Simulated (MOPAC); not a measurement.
# GeHSeClF2 (SMILES [F][Ge]([F])([Cl])[SeH]): PM6-D3, part 2 of 2

MOPAC 23.2.5.

## 3. The doublet cation: a geometry optimisation at PM6-D3

Contents of mol.mop:

```
PM6-D3 DOUBLET CYCLES=300 GNORM=0.05 DISP CHARGE=1 UHF AUX(PRECISION=6) T=10M THREADS=1
ClF2GeHSe charge 1

F 1.572329 1 -1.323206 1 0.481782 1
Ge 0.170106 1 -0.422920 1 0.078410 1
F -0.982483 1 -0.702248 1 1.325774 1
Cl -0.609720 1 -1.561382 1 -1.488816 1
Se 0.574768 1 1.841734 1 -0.125817 1
H -0.474598 1 2.183031 1 0.851537 1
```

Run with:

```bash
$ mopac mol.mop
```

mol.out:

```text
MOPAC v23.2.5
PM6-D3 CALCULATION RESULTS

 *  PM6-D3     - CORRECT DISPERSION USING D3 METHOD
 *  DOUBLET    - SPIN STATE DEFINED AS A DOUBLET
 *  UHF        - UNRESTRICTED HARTREE-FOCK CALCULATION
 *
 *
 *
 *                 CHARGE ON SYSTEM = +1
 *
 *
 *
 *  THREADS=1  - MULTI-THREADING NOT USED
 *  CYCLES=    - DO A MAXIMUM OF 300 STEPS
 *  GNORM      - EXIT WHEN GRADIENT NORM DROPS BELOW 0.050
 *  AUX        - OUTPUT AUXILIARY INFORMATION
 *  DISP       - PRINT DISPERSION AND HYDROGEN BOND ENERGIES
PM6-D3 DOUBLET CYCLES=300 GNORM=0.05 DISP CHARGE=1 UHF AUX(PRECISION=6) T=10M THREADS=1
 ClF2GeHSe charge 1

   ATOM   CHEMICAL          X               Y               Z
  NUMBER   SYMBOL      (ANGSTROMS)     (ANGSTROMS)     (ANGSTROMS)

     1       F          1.57232900  *  -1.32320600  *   0.48178200  *
     2      Ge          0.17010600  *  -0.42292000  *   0.07841000  *
     3       F         -0.98248300  *  -0.70224800  *   1.32577400  *
     4      Cl         -0.60972000  *  -1.56138200  *  -1.48881600  *
     5      Se          0.57476800  *   1.84173400  *  -0.12581700  *
     6       H         -0.47459800  *   2.18303100  *   0.85153700  *

          CARTESIAN COORDINATES

    NO.       ATOM           X           Y           Z

     1         F          1.5723     -1.3232      0.4818
     2        Ge          0.1701     -0.4229      0.0784
     3         F         -0.9825     -0.7022      1.3258
     4        Cl         -0.6097     -1.5614     -1.4888
     5        Se          0.5748      1.8417     -0.1258
     6         H         -0.4746      2.1830      0.8515

           Empirical Formula: H F2 Ge Cl Se  =     6 atoms

      MOLECULAR POINT GROUP   :   C1

 DOUBLET STATE CALCULATION

          UHF CALCULATION, NO. OF ALPHA ELECTRONS =   16
                           NO. OF BETA  ELECTRONS =   15

          Geometry optimization using EF

          DIAGONAL MATRIX USED AS START HESSIAN

 CYCLE:     1 TIME:   0.008 TIME LEFT: 10.00M  GRAD.:    75.703 HEAT:  16.81585
 CYCLE:     2 TIME:   0.004 TIME LEFT: 10.00M  GRAD.:    63.813 HEAT:  15.90100
 CYCLE:     3 TIME:   0.004 TIME LEFT: 10.00M  GRAD.:    26.025 HEAT:  13.53562
 CYCLE:     4 TIME:   0.004 TIME LEFT: 10.00M  GRAD.:    26.762 HEAT:  13.24644
 CYCLE:     5 TIME:   0.004 TIME LEFT: 10.00M  GRAD.:    22.993 HEAT:  12.98326
 CYCLE:     6 TIME:   0.000 TIME LEFT: 10.00M  GRAD.:    14.081 HEAT:  12.58122
 CYCLE:     7 TIME:   0.004 TIME LEFT: 10.00M  GRAD.:     4.789 HEAT:  12.41743
 CYCLE:     8 TIME:   0.004 TIME LEFT: 10.00M  GRAD.:     2.231 HEAT:  12.35502
 CYCLE:     9 TIME:   0.004 TIME LEFT: 10.00M  GRAD.:     1.911 HEAT:  12.34882
 CYCLE:    10 TIME:   0.004 TIME LEFT: 10.00M  GRAD.:     1.832 HEAT:  12.33583
 CYCLE:    11 TIME:   0.004 TIME LEFT: 10.00M  GRAD.:     1.518 HEAT:  12.32533
 CYCLE:    12 TIME:   0.000 TIME LEFT: 10.00M  GRAD.:     1.022 HEAT:  12.32088
 CYCLE:    13 TIME:   0.004 TIME LEFT: 10.00M  GRAD.:     1.030 HEAT:  12.31872
 CYCLE:    14 TIME:   0.004 TIME LEFT: 10.00M  GRAD.:     1.424 HEAT:  12.31492
 CYCLE:    15 TIME:   0.004 TIME LEFT: 10.00M  GRAD.:     1.642 HEAT:  12.31053
 CYCLE:    16 TIME:   0.004 TIME LEFT: 10.00M  GRAD.:     1.247 HEAT:  12.30639
 CYCLE:    17 TIME:   0.000 TIME LEFT: 10.00M  GRAD.:     0.950 HEAT:  12.30511
 CYCLE:    18 TIME:   0.004 TIME LEFT: 10.00M  GRAD.:     1.456 HEAT:  12.30212
 CYCLE:    19 TIME:   0.004 TIME LEFT: 10.00M  GRAD.:     1.588 HEAT:  12.29946
 CYCLE:    20 TIME:   0.004 TIME LEFT: 10.00M  GRAD.:     3.440 HEAT:  12.26243
 CYCLE:    21 TIME:   0.004 TIME LEFT: 10.00M  GRAD.:     2.996 HEAT:  12.24505
 CYCLE:    22 TIME:   0.004 TIME LEFT: 10.00M  GRAD.:     2.815 HEAT:  12.22760
 CYCLE:    23 TIME:   0.008 TIME LEFT: 10.00M  GRAD.:     3.854 HEAT:  12.22089
 CYCLE:    24 TIME:   0.004 TIME LEFT: 10.00M  GRAD.:     1.828 HEAT:  12.21178
 CYCLE:    25 TIME:   0.000 TIME LEFT: 10.00M  GRAD.:     1.345 HEAT:  12.19153
 CYCLE:    26 TIME:   0.004 TIME LEFT: 10.00M  GRAD.:     2.264 HEAT:  12.15602
 CYCLE:    27 TIME:   0.008 TIME LEFT: 10.00M  GRAD.:     3.544 HEAT:  12.13609
 CYCLE:    28 TIME:   0.004 TIME LEFT: 10.00M  GRAD.:     1.821 HEAT:  12.13155
 CYCLE:    29 TIME:   0.004 TIME LEFT: 10.00M  GRAD.:     3.316 HEAT:  12.12355
 CYCLE:    30 TIME:   0.000 TIME LEFT: 10.00M  GRAD.:     2.200 HEAT:  12.11886
 CYCLE:    31 TIME:   0.004 TIME LEFT: 10.00M  GRAD.:     1.228 HEAT:  12.10719
 CYCLE:    32 TIME:   0.008 TIME LEFT: 10.00M  GRAD.:     3.311 HEAT:  12.08809
 CYCLE:    33 TIME:   0.004 TIME LEFT: 10.00M  GRAD.:     0.711 HEAT:  12.08088
 CYCLE:    34 TIME:   0.000 TIME LEFT: 10.00M  GRAD.:     2.297 HEAT:  12.07628
 CYCLE:    35 TIME:   0.004 TIME LEFT: 10.00M  GRAD.:     1.150 HEAT:  12.07404
 CYCLE:    36 TIME:   0.004 TIME LEFT: 10.00M  GRAD.:     0.857 HEAT:  12.06811
 CYCLE:    37 TIME:   0.004 TIME LEFT: 10.00M  GRAD.:     2.330 HEAT:  12.05676
 CYCLE:    38 TIME:   0.000 TIME LEFT: 10.00M  GRAD.:     3.095 HEAT:  12.04812
 CYCLE:    39 TIME:   0.008 TIME LEFT: 10.00M  GRAD.:     2.572 HEAT:  12.04818
 CYCLE:    40 TIME:   0.004 TIME LEFT: 10.00M  GRAD.:     0.811 HEAT:  12.04145
 CYCLE:    41 TIME:   0.000 TIME LEFT: 10.00M  GRAD.:     0.947 HEAT:  12.04059
 CYCLE:    42 TIME:   0.008 TIME LEFT: 10.00M  GRAD.:     2.689 HEAT:  12.03823
 CYCLE:    43 TIME:   0.004 TIME LEFT: 10.00M  GRAD.:     1.210 HEAT:  12.03820
 CYCLE:    44 TIME:   0.004 TIME LEFT: 10.00M  GRAD.:     0.539 HEAT:  12.03513
 CYCLE:    45 TIME:   0.004 TIME LEFT: 10.00M  GRAD.:     1.435 HEAT:  12.03330
 CYCLE:    46 TIME:   0.004 TIME LEFT: 10.00M  GRAD.:     3.668 HEAT:  12.03483
 CYCLE:    47 TIME:   0.004 TIME LEFT: 10.00M  GRAD.:     0.434 HEAT:  12.03101
 CYCLE:    48 TIME:   0.004 TIME LEFT: 10.00M  GRAD.:     0.341 HEAT:  12.02867
 CYCLE:    49 TIME:   0.000 TIME LEFT: 10.00M  GRAD.:     0.591 HEAT:  12.02739
 CYCLE:    50 TIME:   0.004 TIME LEFT: 10.00M  GRAD.:     4.335 HEAT:  12.03301
 CYCLE:    51 TIME:   0.004 TIME LEFT: 10.00M  GRAD.:     3.096 HEAT:  12.03114
 CYCLE:    52 TIME:   0.004 TIME LEFT: 10.00M  GRAD.:     0.452 HEAT:  12.02463
 CYCLE:    53 TIME:   0.004 TIME LEFT: 10.00M  GRAD.:     0.721 HEAT:  12.02398
 CYCLE:    54 TIME:   0.004 TIME LEFT: 10.00M  GRAD.:     0.396 HEAT:  12.02365
 CYCLE:    55 TIME:   0.004 TIME LEFT: 10.00M  GRAD.:     0.316 HEAT:  12.02262
 CYCLE:    56 TIME:   0.000 TIME LEFT: 10.00M  GRAD.:     0.275 HEAT:  12.02225
 CYCLE:    57 TIME:   0.004 TIME LEFT: 10.00M  GRAD.:     3.169 HEAT:  12.02726
 CYCLE:    58 TIME:   0.004 TIME LEFT: 10.00M  GRAD.:     0.663 HEAT:  12.02188
 CYCLE:    59 TIME:   0.004 TIME LEFT: 10.00M  GRAD.:     0.575 HEAT:  12.02136
 CYCLE:    60 TIME:   0.004 TIME LEFT: 10.00M  GRAD.:     0.488 HEAT:  12.02099
 CYCLE:    61 TIME:   0.000 TIME LEFT: 10.00M  GRAD.:     0.449 HEAT:  12.02070
 CYCLE:    62 TIME:   0.004 TIME LEFT: 10.00M  GRAD.:     0.165 HEAT:  12.02009
 CYCLE:    63 TIME:   0.004 TIME LEFT: 10.00M  GRAD.:     0.700 HEAT:  12.02038
 CYCLE:    64 TIME:   0.004 TIME LEFT: 10.00M  GRAD.:     0.042 HEAT:  12.02007

     GRADIENT =  0.04152 IS LESS THAN CUTOFF =  0.05000

 -------------------------------------------------------------------------------
 PM6-D3 DOUBLET CYCLES=300 GNORM=0.05 DISP CHARGE=1 UHF AUX(PRECISION=6) T=10M THREADS=1
 ClF2GeHSe charge 1

     GEOMETRY OPTIMISED USING EIGENVECTOR FOLLOWING (EF).
     SCF FIELD WAS ACHIEVED

                              PM6-D3 CALCULATION

          FINAL HEAT OF FORMATION =         12.02007 KCAL/MOL =      50.29199 KJ/MOL

          TOTAL ENERGY            =     -32912.48653 KCAL/MOL = ELECTRONIC ENERGY + CORE-CORE REPULSION
          ENERGY OF ATOMS         =      32926.05782 KCAL/MOL
                              SUM =         13.57129 KCAL/MOL
          DISPERSION ENERGY       =         -1.55048 KCAL/MOL
          H-BOND ENERGY           =         -0.00073 KCAL/MOL
                              SUM =         12.02007 KCAL/MOL = FINAL HEAT OF FORMATION

          TOTAL ENERGY            =      -1427.22050 EV
          ELECTRONIC ENERGY       =      -3314.09041 EV
          CORE-CORE REPULSION     =       1886.86992 EV
          COSMO AREA              =        135.72 SQUARE ANGSTROMS
          COSMO VOLUME            =        128.12 CUBIC ANGSTROMS

          GRADIENT NORM           =          0.04152          =       0.01695 PER ATOM
          IONIZATION POTENTIAL    =         15.732046 EV
          ALPHA SOMO LUMO (EV)    =        -15.983 -6.843
          BETA  SOMO LUMO (EV)    =        -15.732 -8.723
          NO. OF ALPHA ELECTRONS  =         16
          NO. OF BETA  ELECTRONS  =         15
          MOLECULAR WEIGHT        =        226.0077         POINT GROUP:  Cs

          MOLECULAR DIMENSIONS (Angstroms)

            Atom       Atom       Distance
            H     6   Cl     4     4.77944
           Se     5    F     3     2.90205
            F     1   Se     5     2.44901

          SCF CALCULATIONS        =         73

          WALL-CLOCK TIME         =      0.238 SECONDS
          COMPUTATION TIME        =      0.164 SECONDS

   ATOM   CHEMICAL          X               Y               Z
  NUMBER   SYMBOL      (ANGSTROMS)     (ANGSTROMS)     (ANGSTROMS)

     1       F          1.60172736  *  -1.10348272  *   0.57760059  *
     2      Ge          0.08997160  *  -0.53971702  *   0.05574063  *
     3       F         -1.05390617  *  -0.61237737  *   1.30549681  *
     4      Cl         -0.54819145  *  -1.59114403  *  -1.55969815  *
     5      Se          0.47779572  *   1.84485546  *  -0.14184595  *
     6       H          0.88130842  *   1.97898471  *   1.27821579  *

                             CARTESIAN COORDINATES

   1    F        1.601727359    -1.103482718     0.577600590
   2   Ge        0.089971599    -0.539717017     0.055740628
   3    F       -1.053906171    -0.612377371     1.305496815
   4   Cl       -0.548191449    -1.591144027    -1.559698147
   5   Se        0.477795725     1.844855458    -0.141845951
   6    H        0.881308420     1.978984706     1.278215794

           Empirical Formula: H F2 Ge Cl Se  =     6 atoms

      MOLECULAR POINT GROUP   :   Cs

          ALPHA EIGENVALUES
 -44.36839 -43.99906 -31.10896 -27.98537 -23.86361 -20.97757 -20.56141 -20.30212
 -19.81999 -19.77104 -18.87311 -18.10456 -17.37772 -16.70134 -16.23545 -15.98302
  -6.84339  -5.17044  -4.64383  -3.94769  -3.89022  82.57391  82.79777  82.85019
  83.84349  83.84400

           BETA EIGENVALUES
 -44.37132 -44.00190 -31.15035 -25.21565 -23.51629 -20.88288 -20.51713 -20.28125
 -19.82499 -19.31319 -18.83681 -18.08463 -17.09264 -16.23884 -15.73205  -8.72268
  -6.61885  -5.15238  -4.67803  -3.87355  -3.83546  82.55845  82.78433  82.84248
  83.83975  83.84038

              NET ATOMIC CHARGES AND DIPOLE CONTRIBUTIONS

  ATOM NO.   TYPE          CHARGE      No. of ELECS.   s-Pop       p-Pop       d-Pop
    1          F          -0.413476        7.4135     1.96197     5.45151
    2         Ge           1.280328        2.7197     1.09849     1.62118
    3          F          -0.413694        7.4137     1.96196     5.45173
    4         Cl          -0.133021        7.1330     1.99746     5.13146     0.00410
    5         Se           0.542994        5.4570     1.98931     3.46770
    6          H           0.136869        0.8631     0.86313
 DIPOLE           X         Y         Z       TOTAL
 POINT-CHG.     0.875     6.805    -1.392     7.000
 HYBRID         0.077    -0.413     0.571     0.709
 SUM            0.951     6.392    -0.821     6.514

          ATOMIC ORBITAL ELECTRON POPULATIONS

     Atom    s        px        py        pz      x^2-y^2     xz        z^2       yz        xy
    1  F   1.96197   1.60266   1.91838   1.93046
    2 Ge   1.09849   0.49243   0.59268   0.53607
    3  F   1.96196   1.75396   1.96562   1.73215
    4 Cl   1.99746   1.87720   1.74440   1.50986   0.00032   0.00082   0.00092   0.00164   0.00041
    5 Se   1.98931   1.01894   1.32726   1.12149
    6  H   0.86313

                    (SZ)    =    0.500000
                    (S**2)  =    0.763349

          ATOMIC ORBITAL SPIN POPULATIONS

    Atom   Total    s     px     py     pz   x^2-y^2  xz     z^2    yz     xy
         Atomic
    1  F -0.0016  0.000  0.001 -0.004  0.001
    2 Ge -0.0582 -0.015 -0.002 -0.040 -0.000
    3  F -0.0017  0.000 -0.001 -0.002  0.001
    4 Cl -0.0099  0.000  0.001 -0.012  0.001 -0.000 -0.000 -0.000 -0.000  0.000
    5 Se  1.1393  0.001  0.899  0.111  0.128
    6  H -0.0679 -0.068

 *                    *
 * JOB ENDED NORMALLY *
 *                    *

 TOTAL JOB TIME:             0.24 SECONDS

 == MOPAC DONE ==
```

Run time: 0.26 s. Hardware: 1 thread of Arm Neoverse V2, shared host.

Step by step:

| step | energy from the first frame kept (eV) | largest force (eV/Å) |
| --- | --- | --- |
| 0 | 0.0000 | 2.8085 |
| 3 | -0.1548 | 0.9452 |
| 6 | -0.1907 | 0.1214 |
| 9 | -0.1943 | 0.0464 |
| 12 | -0.1950 | 0.0258 |
| 15 | -0.1955 | 0.0268 |
| 18 | -0.1958 | 0.0546 |
| 21 | -0.1990 | 0.0650 |
| 24 | -0.2005 | 0.0364 |
| 27 | -0.2031 | 0.0421 |
| 30 | -0.2042 | 0.0370 |
| 33 | -0.2055 | 0.0660 |
| 36 | -0.2064 | 0.0720 |
| 39 | -0.2070 | 0.0229 |
| 42 | -0.2072 | 0.0350 |
| 45 | -0.2073 | 0.1143 |
| 48 | -0.2076 | 0.0182 |
| 51 | -0.2078 | 0.0140 |
| 54 | -0.2079 | 0.0094 |
| 57 | -0.2079 | 0.0199 |
| 60 | -0.2079 | 0.0137 |
| 63 | -0.2080 | 0.0012 |

After the run. Bond lengths: F1–Ge2 1.696 Å, Ge2–F3 1.696 Å, Ge2–Cl4 2.030 Å, Ge2–Se5 2.424 Å, Se5–H6 1.482 Å. Angles: F1–Ge2–F3 111.1°, F1–Ge2–Cl4 110.7°, F1–Ge2–Se5 102.1°, F3–Ge2–Cl4 110.6°, F3–Ge2–Se5 102.1°, Cl4–Ge2–Se5 119.7°, Ge2–Se5–H6 93.1°.

## 4. What came out

The summary covers parts 1 to 2.

Level: PM6-D3.

| quantity | value |
| --- | --- |
| run 1, PM6-D3: total energy at the end | -52.79177 Eh |
| run 1, PM6-D3: dipole moment | 3.83 D |
| run 1, PM6-D3: HOMO energy | -9.84 eV |
| run 1, PM6-D3: LUMO energy | -1.88 eV |
| run 1, PM6-D3: HOMO–LUMO gap | 7.96 eV |
| run 1, PM6-D3: dispersion energy | -6.31 kJ/mol |
| run 1, PM6-D3: heat of formation | -202.8 kcal/mol |
| doublet cation: total energy at the end | -52.44939 Eh |
| doublet cation: HOMO energy (over α and β) | -15.73 eV |
| doublet cation: LUMO energy (over α and β) | -8.72 eV |
| doublet cation: dispersion energy | -6.49 kJ/mol |
| doublet cation: heat of formation | 12.0 kcal/mol |
| doublet cation: ⟨S²⟩ | 0.763 |
| adiabatic ionisation energy (to the doublet cation, no zero-point term) | 9.315 eV |

**Reading.** The adiabatic ionisation energy (to the doublet cation, no zero-point term) is 9.31 eV (899 kJ/mol). The optimisation (run 1, PM6-D3) took 49 steps and changed the energy by -0.094 eV. The optimisation (doublet cation) took 63 steps and changed the energy by -0.208 eV.
